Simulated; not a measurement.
# InSb (buck sheet): nanoribbons

This session works out how edge energy and gap follow a ribbon's edge and width, starting from InSb (buck sheet); the parent structure is relaxed first.

Computed with an electronic-structure code (DFT PBE, scalar-relativistic, plane waves, PAW, unless a step's input says otherwise).

2 further runs of the same task are left out: 2 that didn't finish.

## 1. The starting structure

It takes space group P3m1 (No. 156, trigonal). The conventional cell has a = 4.463 Å, b = 4.463 Å, c = 18.000 Å, α = 90.00°, β = 90.00°, γ = 120.00°. In (site symmetry 3m) has 3 Sb at 2.64 Å as nearest neighbours. Around Sb (site symmetry 3m) lie 3 In at 2.64 Å.

Coordinates:

```
In Sb
1.0
     4.46295    0.00000    0.00000
    -2.23148    3.86503    0.00000
     0.00000    0.00000   18.00000
In Sb
1 1
Direct
  0.33333 0.66667 0.50000
  0.66667 0.33333 0.53228
```

## 2. A first look at the start

File input.yaml:

```yaml
crystal:
  lattice:
    - [4.46295, 0.0, 0.0]
    - [-2.231475, 3.865028, 0.0]
    - [0.0, 0.0, 18.0]
  atoms:
    - { symbol: In, position: [0.33333333, 0.66666667, 0.5] }
    - { symbol: Sb, position: [0.66666667, 0.33333333, 0.53228378] }
  periodic: [true, true, false]
basis:
  ecutwfc: 420
kpoints:
  mp_grid: { grid: [6, 6, 1] }
hamiltonian:
  xc: pbe
scf:
  occupations: { method: gaussian, width: 0.1 }
output:
  forces: true
  stress: true
  eigenvalues: true
```

Command:

```bash
> dft run input.yaml --threads 4 --pin off --max-ram 11264MiB --backend cpu --events-out ev --progress --plain --runs-dir out
```

Standard output, cut to the lines that bear on the results:

```text
Warning: crystal.periodic: the lattice vector that does not repeat stood 0.000° off the slab's normal, 18.000 Å along it as the deck builds it. The run solves the slab on a vector along the normal, 24.962 Å long, with every atom where it was (on the deck's vector they left 17.42 Å outside [...]
Warning: RAYON_NUM_THREADS=4 ignored (pool sized by the plan → 4); use --threads N
[...]
Pseudopotentials: kind: paw
Pseudopotential: In, paw, valence charge 13, recommended cutoff 420 eV (normal), In.paw
Pseudopotential: Sb, paw, valence charge 15, recommended cutoff 420 eV (normal), Sb.paw
Functional definition: PBE
[...]
Crystal: 2 atoms, lattice volume = 430.584 Å³
Basis set: ecut = 420 eV, 8465 PW (Γ), exchange–correlation on 60×60×360 points (8 copies of the dense FFT grid, shifted against one another)
[...]
SCF iter   7: F=-12081.579475 eV  HF=-12081.579475 eV  |F-HF|=1.38e-7  |Δ(HF+E_count)|=   1.32e-6  Δρ=2.47e-6  dr2=3.24e-8  ethr=3.57e-10  ⟨swp⟩=15.9  Hψ=906  notcnv=0
[...]
SCF converged after 7 iterations
Free energy (F): -12081.579475 eV
[...]
E sigma→0 (E₀):  -12081.579475 eV
Fermi energy:    -4.318617 eV
[...]
--- Forces (eV/Å), atoms counted from 1 ---
  atom   1  In     0.00000000    -0.00000000    -0.69362622
  atom   2  Sb     0.00000000     0.00000000     0.69363983
[...]
--- 2D stress c σ (N/m, compression-positive) ---
        3.831739       0.000000       0.000000
        0.000000       3.831739       0.000000
        0.000000       0.000000       0.000000
  P = ½ c Tr σ = 3.8317 N/m
--- Band table (eV; the first three rows and the last of 7) ---
  k-point 0: bands = ["-32.8939", "-32.8939", "-32.8080", "-32.8080", "-32.8038", "-19.2504", "-19.2001", "-19.2001", "-19.0984", "-19.0984", "-14.6952", "-6.9917", "-4.8633", "-4.8633", "-3.7953", "-1.6589", "-0.4970", "-0.4970"]
[...]
  ° read free of the cell's end (the report's vacuum.weakly_bound_levels)
```

It took 1.8 s on 4 threads of Arm Neoverse V1, shared host; peak memory 0.59 GiB.

The probe gives largest force 0.69 eV/Å, gap on this mesh 1.06 eV. Stress or forces are large, so a loose relaxation on a coarse mesh comes first.

(Part 1 of 4 ends here.)
